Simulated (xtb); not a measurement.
# C3H6FSi (SMILES C=C[Si](C)F): GFN1-xTB

We compute a geometry optimisation of C3H6FSi. 

The calculation is run with xtb 6.7.1.

4 further runs of the same task are left out: 4 set aside as unsound or not needed.

## Step 1: The molecule

C3H6FSi: 11 atoms, total charge 0, spin state doublet. SMILES: `C=C[Si](C)F`. All atoms were displaced at random from a relaxed shape. The run starts from this shape.

Bond lengths: C1–C2 1.401 Å, C2–Si3 1.945 Å, Si3–C4 1.880 Å, Si3–F5 1.579 Å, C1–H6 1.039 Å, C1–H7 1.140 Å, C2–H8 1.003 Å, C4–H9 1.118 Å, C4–H10 0.974 Å, C4–H11 1.157 Å. Some angles: C1–C2–Si3 117.4°, C2–Si3–C4 120.6°, C2–Si3–F5 110.6°, C4–Si3–F5 101.0°, C1–C2–H8 120.0°, Si3–C2–H8 122.6°, C2–C1–H6 124.5°, C2–C1–H7 118.1°, Si3–C4–H9 110.0°, Si3–C4–H10 118.9°.

## Step 2: A geometry optimisation at GFN1-xTB

File .CHRG:

```
0
```

File .UHF:

```
1
```

File coord:

```
$coord
     -0.014739863772      3.955083395274      1.864441589078  c
     -1.280308346695      1.709918683868      1.255647420769  c
     -0.054310728822     -0.193451263378     -1.640527940571  si
      0.306797036333     -3.723006129909     -1.463649575306  c
      2.728896804788      0.629467772113     -2.333811763913  f
      1.524536551042      4.668455007320      0.874414072387  h
     -0.776904204356      5.140017264460      3.495388618198  h
     -2.729369236319      1.119152502787      2.325553660748  h
      0.507504848029     -4.528577479576     -3.407402969835  h
      1.486401877847     -4.435489570677     -0.244776224923  h
     -1.648559276601     -4.288015343911     -0.666638684984  h
$end
```

Command:

```console
$ xtb coord --gfn1 --opt lax -P 1 > xtb.out 2> xtb.err
```

Standard output:

```text
* xtb version 6.7.1
[...]
[WARNING] Please study the warnings concerning your input carefully
-1- prog_main_parseArguments: The use of '--gfn1' is discouraged, please use '--gfn 1' next time
########################################################################
[...]
          :  # basis functions                  38          :
[...]
          :  # electrons                        29          :
[...]
          :  Hamiltonian                  GFN1-xTB          :
[...]
          :  net charge                          0          :
          :  unpaired electrons                  1          :
[...]
   *** convergence criteria satisfied after 11 iterations ***
[...]
   *** GEOMETRY OPTIMIZATION CONVERGED AFTER 10 ITERATIONS ***
[...]
   *** convergence criteria satisfied after 3 iterations ***
[...]
         ::                     SUMMARY                     ::
         :::::::::::::::::::::::::::::::::::::::::::::::::::::
         :: total energy             -16.538642777495 Eh    ::
         :: gradient norm              0.000814592377 Eh/a0 ::
         :: HOMO-LUMO gap              1.866539671642 eV    ::
         ::.................................................::
         :: SCC energy               -16.711054177118 Eh    ::
         :: -> electrostatic           0.013644128102 Eh    ::
         :: repulsion energy           0.175997265832 Eh    ::
         :: dispersion energy         -0.003585866209 Eh    ::
         :: halogen bond corr.         0.000000000000 Eh    ::
         :: add. restraining           0.000000000000 Eh    ::
         :: total charge              -0.000000000000 e     ::
         :::::::::::::::::::::::::::::::::::::::::::::::::::::
[...]
        15        1.0000           -0.3241773              -8.8213 (HOMO)
        16                         -0.2555832              -6.9548 (LUMO)
[...]
     #   Z sym  total        # sym  WBO       # sym  WBO       # sym  WBO
 ---------------------------------------------------------------------------
     1   6 c    3.990 --     2 c    1.849     6 h    0.977     7 h    0.976
                             3 si   0.161
     2   6 c    3.957 --     1 c    1.849     3 si   1.076     8 h    0.951
     3  14 si   3.705 --     5 f    1.256     2 c    1.076     4 c    1.021
                             1 c    0.161
     4   6 c    3.964 --     3 si   1.021    11 h    0.956     9 h    0.950
                            10 h    0.941
     5   9 f    1.309 --     3 si   1.256
     6   1 h    1.006 --     1 c    0.977
     7   1 h    1.009 --     1 c    0.976
     8   1 h    1.010 --     2 c    0.951
     9   1 h    1.009 --     4 c    0.950
    10   1 h    0.999 --     4 c    0.941
[...]
          | TOTAL ENERGY              -16.538642777495 Eh   |
          | GRADIENT NORM               0.000814592377 Eh/α |
          | HOMO-LUMO GAP               1.866539671642 eV   |
           -------------------------------------------------
[...]
```

Standard error:

```text
normal termination of xtb
```

Wall time 0.12 s (1 thread of Intel Xeon at 2.70GHz, shared host).

The path in brief:

| step | energy from the first frame kept (eV) |
| --- | --- |
| 0 | 0.0000 |
| 1 | -0.7818 |
| 2 | -0.8864 |
| 3 | -0.8963 |
| 4 | -0.9028 |
| 5 | -0.9060 |
| 6 | -0.9090 |
| 7 | -0.9104 |
| 8 | -0.9113 |
| 9 | -0.9118 |

After the run. Bond lengths: C1–C2 1.343 Å, C2–Si3 1.887 Å, Si3–C4 1.932 Å, Si3–F5 1.603 Å, C1–H6 1.083 Å, C1–H7 1.085 Å, C2–H8 1.092 Å, C4–H9 1.093 Å, C4–H10 1.095 Å, C4–H11 1.093 Å. Some angles: C1–C2–Si3 125.1°, C2–Si3–C4 111.5°, C2–Si3–F5 106.5°, C4–Si3–F5 105.0°, C1–C2–H8 116.3°, Si3–C2–H8 117.9°, C2–C1–H6 122.6°, C2–C1–H7 122.4°, Si3–C4–H9 111.9°, Si3–C4–H10 110.4°.

## Step 3: Summary of results

At GFN1-xTB:

| quantity | value |
| --- | --- |
| total energy at the end | -16.53864 Eh |
| dipole moment | 1.67 D |
| HOMO energy (partly filled) | -8.82 eV |
| LUMO energy | -6.95 eV |
| dispersion energy | -9.41 kJ/mol |

What this shows: At the final geometry: Bond lengths: C1–C2 1.343 Å, C2–Si3 1.887 Å, Si3–C4 1.932 Å, Si3–F5 1.603 Å, C1–H6 1.083 Å, C1–H7 1.085 Å, C2–H8 1.092 Å, C4–H9 1.093 Å, C4–H10 1.095 Å, C4–H11 1.093 Å. Some angles: C1–C2–Si3 125.1°, C2–Si3–C4 111.5°, C2–Si3–F5 106.5°, C4–Si3–F5 105.0°, C1–C2–H8 116.3°, Si3–C2–H8 117.9°, C2–C1–H6 122.6°, C2–C1–H7 122.4°, Si3–C4–H9 111.9°, Si3–C4–H10 110.4°. The optimisation took 10 steps and changed the energy by -0.912 eV. Mulliken charges run from -0.24 on F5 to +0.34 on Si3.
